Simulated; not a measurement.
# AlBrH₂S₂: geometry optimisation

The task: find the minimum of AlBrH₂S₂ nearest to the start.

Computed with an electronic-structure code. Level: RKS PBE0-D4/def2-SVPD.

1 further run of the same task is left out (set aside as unsound or not needed).

## Step 1: Where the work starts

SMILES `[SH][Al]([SH])[Br]`, 6 atoms, charge 0, spin multiplicity 1.

Atoms are counted from 1 here; the program's logs count them from 0.

Bond lengths: S1–Al2 2.197 Å, S1–H5 1.365 Å, Al2–S3 2.197 Å, Al2–Br4 2.262 Å, S3–H6 1.365 Å. Angles: Al2–S1–H5 93.7°, S1–Al2–S3 125.3°, S1–Al2–Br4 117.3°, S3–Al2–Br4 117.3°, Al2–S3–H6 93.7°.

As a file:

```xyz
6
charge 0, multiplicity 1
S    -0.45699    1.33275   -1.37704
Al    0.03610   -0.58557   -0.42728
S     0.44691   -0.87561    1.71099
Br    0.12846   -2.41141   -1.75993
H    -0.38884    2.03126   -0.20630
H     0.27646    0.44448    2.01356
```

## Step 2: Relaxation

input.yaml reads:

```yaml
crystal:
  periodic: [false, false, false]
  atoms:
    - { symbol: S, position_ang: [-0.456991, 1.332747, -1.377038] }
    - { symbol: Al, position_ang: [0.036102, -0.585575, -0.427279] }
    - { symbol: S, position_ang: [0.446909, -0.875607, 1.710991] }
    - { symbol: Br, position_ang: [0.128464, -2.411407, -1.75993] }
    - { symbol: H, position_ang: [-0.388843, 2.031263, -0.206299] }
    - { symbol: H, position_ang: [0.276459, 0.444479, 2.013555] }
basis:
  gaussian: { orbitals: def2-SVPD }
hamiltonian:
  xc: pbe0
  dispersion: d4
output:
  forces: true
relax:
  f_tol: 0.003
  max_steps: 120
```

Command:

```console
$ dft run input.yaml --threads 1 --pin off --max-ram 2560MiB --backend cpu --events-out ev --progress --plain --runs-dir out
```

Output:

```text
Warning: RAYON_NUM_THREADS=1 ignored (pool sized by the plan → 1); use --threads N
The last accepted step is kept in <dir> (removed where the run ends without a failure and the disk answers)
Engine: dft, aarch64-unknown-linux-gnu
Functional definition: PBE0
  parameter a = 0.25
  parameter kappa = 0.804
  parameter beta = 0.06672455060314922
  exchange = (1 - a)*pbe_x(kappa = kappa, mu = beta*pi^2/3) + a*exact_x
  correlation = pbe_c(beta = beta)
1329 factors; integrals over basis functions are off by at most 2.5e-4 eV
mean field evaluation 1: about -98314.0968 eV, gradient 2.1e1 eV
mean field evaluation 2: about -98313.9910 eV, gradient 2.2e1 eV
mean field evaluation 4: about -98315.3969 eV, gradient 7.1e-1 eV
mean field evaluation 8: about -98315.4060 eV, gradient 8.4e-3 eV
mean field -98315.40600124 eV, -3613.0245299698 hartree, gradient 1.8e-5 eV, S^2 0.000000; 0 other end points of the search recorded, 0 dependent functions left out
the calculation of the forces begins
reference -98315.40604541 eV, -3613.0245315933 hartree; 41, 41 occupied and 94, 94 virtual orbitals, 1329 factors
relax step   1: F+E_penalty+E_count = -98315.57566862 eV  Δ(F+E_penalty+E_count) = +0.000e0 eV  max|allowed force component| = 3.704e-1 eV/Å  Δτ_max = 0.0000 Å  (23 SCF iters, accepted)
these checks for a lower state are left out or cut short: starts, cluster_reference, orbital_swaps, neighbouring_geometries, increment
1329 factors; integrals over basis functions are off by at most 2.5e-4 eV
mean field evaluation 16: about -98315.4063 eV, gradient 4.8e-3 eV
mean field -98315.41333807 eV, -3613.0247995936 hartree, gradient 2.9e-5 eV, S^2 0.000000; 0 other end points of the search recorded, 0 dependent functions left out
the calculation of the forces begins
reference -98315.41338222 eV, -3613.0248012158 hartree; 41, 41 occupied and 94, 94 virtual orbitals, 1329 factors
relax step   2: F+E_penalty+E_count = -98315.58408189 eV  Δ(F+E_penalty+E_count) = -8.413e-3 eV  max|allowed force component| = 1.084e-1 eV/Å  Δτ_max = 0.0162 Å  (24 SCF iters, accepted)
these checks for a lower state are left out or cut short: starts, cluster_reference, orbital_swaps, neighbouring_geometries, increment
1329 factors; integrals over basis functions are off by at most 2.4e-4 eV
mean field -98315.41338839 eV, -3613.0248014425 hartree, gradient 2.7e-5 eV, S^2 0.000000; 0 other end points of the search recorded, 0 dependent functions left out
the calculation of the forces begins
reference -98315.41343247 eV, -3613.0248030626 hartree; 41, 41 occupied and 94, 94 virtual orbitals, 1329 factors
relax step   3: F+E_penalty+E_count = -98315.58455538 eV  Δ(F+E_penalty+E_count) = -4.735e-4 eV  max|allowed force component| = 2.238e-2 eV/Å  Δτ_max = 0.0155 Å  (25 SCF iters, accepted)
these checks for a lower state are left out or cut short: starts, cluster_reference, orbital_swaps, neighbouring_geometries, increment
1329 factors; integrals over basis functions are off by at most 2.5e-4 eV
mean field -98315.41379054 eV, -3613.0248162214 hartree, gradient 2.7e-5 eV, S^2 0.000000; 0 other end points of the search recorded, 0 dependent functions left out
the calculation of the forces begins
reference -98315.41383465 eV, -3613.0248178426 hartree; 41, 41 occupied and 94, 94 virtual orbitals, 1329 factors
relax step   4: F+E_penalty+E_count = -98315.58480114 eV  Δ(F+E_penalty+E_count) = -2.458e-4 eV  max|allowed force component| = 2.916e-3 eV/Å  Δτ_max = 0.0083 Å  (26 SCF iters, accepted)
1329 factors; integrals over basis functions are off by at most 2.5e-4 eV
mean field evaluation 32: about -98314.1244 eV, gradient 2.1e1 eV
mean field -98315.41379054 eV, -3613.0248162214 hartree, gradient 2.7e-5 eV, S^2 0.000000; 1 other end points of the search recorded, 0 dependent functions left out
the calculation of the forces begins
reference -98315.41383465 eV, -3613.0248178426 hartree; 41, 41 occupied and 94, 94 virtual orbitals, 1329 factors
Total energy: -98315.58484526 eV, -3613.0311023663 hartree
Atom 0 at    -0.453898     1.322261    -1.362564 Å, force    -0.001298     0.002125    -0.002751 eV/Å
Atom 1 at     0.036124    -0.586001    -0.427599 Å, force    -0.000084     0.001899     0.001399 eV/Å
Atom 2 at     0.443741    -0.865167     1.696468 Å, force     0.001258    -0.001838     0.002916 eV/Å
Atom 3 at     0.127820    -2.398499    -1.750570 Å, force     0.000100    -0.001994    -0.001462 eV/Å
Atom 4 at    -0.385366     2.021445    -0.205732 Å, force     0.000834    -0.000536     0.000622 eV/Å
Atom 5 at     0.273680     0.441862     2.003996 Å, force    -0.000811     0.000344    -0.000725 eV/Å
Dipole moment:    -0.016281     0.321698     0.234813 e Å
```

Run time: 45 s. Hardware: 1 thread of Arm Neoverse V1, shared host; peak memory 0.36 GiB.

Step by step:

```
step  energy from step 1 (eV)  largest force component (eV/Å)
   1                   0.0000                          0.3704
   2                  -0.0084                          0.1084
   3                  -0.0089                          0.0224
   4                  -0.0091                          0.0029
```

Distances of close pairs at the start and the end, largest changes first:

```
   bond  before (Å)  after (Å)  change (Å)
Al2–Br4       2.262      2.246      -0.016
 S1–Al2       2.197      2.181      -0.016
 Al2–S3       2.197      2.181      -0.016
  S3–H6       1.365      1.353      -0.012
  S1–H5       1.365      1.353      -0.012
```

## Step 3: Results

| quantity | value |
| --- | --- |
| energy gained | 0.0091 eV |
| root mean square move | 0.014 Å |
| dipole moment | 1.91 D |

**Reading.** Bond lengths: S1–Al2 2.181 Å, S1–H5 1.353 Å, Al2–S3 2.181 Å, Al2–Br4 2.246 Å, S3–H6 1.353 Å. Angles: Al2–S1–H5 94.3°, S1–Al2–S3 124.9°, S1–Al2–Br4 117.6°, S3–Al2–Br4 117.6°, Al2–S3–H6 94.3°. No frequencies were computed here.
